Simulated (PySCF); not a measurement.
# [PtO2]+: relaxation and vibrations of the sextet

Where does sextet [PtO2]+ go from a bent start, is the end point a minimum, and what are its modes, charges and moments?

Computed with PySCF 2.14.0. Level: PBE0, basis Pt def2-TZVP with ECP60, O def2-TZVP, scalar-relativistic core potentials, no spin–orbit coupling, density fitting.

## (1) The starting structure

3 atoms, charge 1, spin multiplicity 6.

Bond lengths: Pt1–O2 1.656 Å, Pt1–O3 1.656 Å. Angles: O2–Pt1–O3 110.0°.

Z-matrix (Å, degrees; charge 1 multiplicity 6):
```
Pt
O  1 1.6562
O  1 1.6562 2 110.00
```

## (2) Bent start, sextet: relaxation

One driver script runs all steps and calls PySCF; scf.py shows how it sets up the SCF of each step. The optimiser is the driver's own. Before each start the driver seeks the lowest SCF state from one or more starting densities and follows internal instabilities, so scf.py alone need not reach the same state.

The program finds C2v symmetry in the start, which this walk keeps. The walk stops when the largest gradient is under 0.0003 Eh/bohr and the energy has settled too.

Contents of scf.py:

```python
from pyscf import gto, scf, dft
mol = gto.M(atom='''
Pt     0.000000     0.000000    -0.133905
O      1.356700    -0.000000     0.816095
O     -1.356700     0.000000     0.816095''',
    basis={'Pt': 'def2-TZVP', 'O': 'def2-TZVP'},
    ecp={'Pt': 'def2-TZVP'},
    charge=1, spin=5)
mf = dft.UKS(mol, xc='PBE0')
mf.grids.atom_grid = (50, 194)
aux = {'Pt': 'def2-universal-JKFIT', 'O': 'def2-universal-JKFIT'}
mf = mf.density_fit(auxbasis=aux)
mf.kernel()
```

Steps of the walk:

| step | energy (Eh) | change (kJ/mol) | largest symmetric gradient (Eh/bohr) |
| --- | --- | --- | --- |
| 0 | -269.050085 | 0.00 | 0.17454 |
| 1 | -269.109116 | -154.99 | 0.01701 |
| 2 | -269.114712 | -169.68 | 0.02010 |
| 3 | -269.125407 | -197.76 | 0.02192 |
| 4 | -269.126858 | -201.57 | 0.01652 |
| 5 | -269.128730 | -206.48 | 0.00167 |
| 6 | -269.128846 | -206.79 | 0.00072 |
| 7 | -269.128856 | -206.81 | 0.00003 |

The walk ran for 10 s (4 threads, shared host).

Positions (Å) and forces (eV/Å) along the way:

```
step 0
Pt   0.000   0.000  -0.134   0.000   0.000  -8.975
O    1.357   0.000   0.816   8.293   0.000   4.488
O   -1.357   0.000   0.816  -8.293   0.000   4.488
step 1
Pt   0.000   0.000  -0.208   0.000   0.000   0.875
O    1.522   0.000   0.853   0.655   0.000  -0.437
O   -1.522   0.000   0.853  -0.655   0.000  -0.437
step 4
Pt   0.000   0.000   0.110   0.000   0.000   0.850
O    1.812   0.000   0.694  -0.707   0.000  -0.425
O   -1.812   0.000   0.694   0.707   0.000  -0.425
step 7
Pt   0.000   0.000   0.213   0.000   0.000   0.002
O    1.827   0.000   0.643  -0.001   0.000  -0.001
O   -1.827   0.000   0.643   0.001   0.000  -0.001
```

After 7 steps and 206.8 kJ/mol it ends at C2v: Pt–O 1.876 Å (×2); O–Pt–O 153.5°.

## (3) Frequencies

On the finer grid the gradient is checked again; gradients at displacements of ±0.01 bohr then give force constants and infrared intensities.

Changes to scf.py since step 2:

```diff
@@ -3,3 +3,3 @@
-Pt     0.000000     0.000000    -0.133905
-O      1.356700    -0.000000     0.816095
-O     -1.356700     0.000000     0.816095''',
+Pt     0.000000     0.000000    -0.060537
+O      1.826654    -0.000000     0.368950
+O     -1.826654     0.000000     0.368950''',
@@ -10 +10 @@
-mf.grids.atom_grid = (50, 194)
+mf.grids.atom_grid = (75, 302)
```

This SCF starts from the last density.

Log of the central SCF (cycles and frontier levels):

```text
init E= -269.128869664802
[... the frontier-level lines of each cycle are left out ...]
cycle= 1 E= -269.128869664197  delta_E= 6.05e-10  |g|= 4.23e-05  |ddm|= 3.66e-05
cycle= 2 E= -269.128869657285  delta_E= 6.91e-09  |g|= 0.000136  |ddm|= 0.000106
cycle= 3 E= -269.128869664945  delta_E= -7.66e-09  |g|= 9.17e-06  |ddm|= 8.32e-05
cycle= 4 E= -269.128869664982  delta_E= -3.68e-11  |g|= 2.74e-06  |ddm|= 5.07e-06
Extra cycle  E= -269.128869664997  delta_E= -1.44e-11  |g|= 5.08e-06  |ddm|= 9.53e-06
converged SCF energy = -269.128869664997  <S^2> = 8.7683693  2S+1 = 6.00612
```

The whole step took 15 s.

Geometry: C2v; Pt–O 1.876 Å (×2); O–Pt–O 153.5°.

Harmonic modes (main isotopes):

| symmetry | ω (cm⁻¹) | IR (km/mol) | μ (u) |
| --- | --- | --- | --- |
| a1 | 140 | 1.8 | 18.09 |
| b2 | 287 | 131 | 18.25 |
| a1 | 654 | 1.9 | 16.22 |

Every mode is real; the point is a minimum.

Properties at this point:

```
Dipole moment about the centre of mass                          : 0.43 D
Highest occupied level                                          : -16.05 eV
Lowest empty level                                              : -13.07 eV
Rotational constants                                            : 3.326, 0.1579, 0.1508 cm⁻¹
Zero-point energy                                               : 6.5 kJ/mol
Principal polarisabilities                                      : 19.0, 22.6, 66.0 bohr³
Principal traceless quadrupole moments about the centre of mass : -1.80, 0.11, 1.69 D Å
Entropy at 298.15 K and 1 bar (electronic part: spin only)      : 299.4 J/(mol K)
Heat capacity Cp at 298.15 K                                    : 52.2 J/(mol K)
Enthalpy at 298.15 K above 0 K                                  : 13.15 kJ/mol
Rotational symmetry number                                      : 2
Spin squared ⟨S²⟩                                               : 8.768
```

Populations by atom (charges in e):

```csv
atom,Mulliken,Löwdin,polar tensor,spin (Mulliken),Mayer order to Pt1
Pt1,0.95,0.81,0.35,1.76,–
"O2,3",0.03,0.10,0.32,1.62,1.27
```

Mulliken populations on Pt1 (outside its core potential): s 2.59, p 6.16, d 8.27, f 0.03.

## (4) Outcome

```
                                          quantity                             value
                                           minimum                       sextet, C2v
                                          geometry  Pt–O 1.876 Å (×2); O–Pt–O 153.5°
                                wavenumbers (cm⁻¹)      140 (a1), 287 (b2), 654 (a1)
                    dipole moment (centre of mass)                            0.43 D
highest occupied, lowest empty level (either spin)                 -16.05, -13.07 eV
                        polar-tensor charge of Pt1                           +0.35 e
                                 zero-point energy                        6.5 kJ/mol
                               entropy at 298.15 K                   299.4 J/(mol K)
                                              ⟨S²⟩                             8.768
```

The bent start keeps its C2v symmetry and ends in a minimum. In the infrared the band at 287 cm⁻¹ (b2, stretch) leads. Other starts or spin states, not run here, may lie lower. Open d and f shells are described by one determinant, and the ground state may have another occupation or spin. With an element this heavy the missing spin–orbit coupling can shift these numbers.

The search up to here took 31 s.
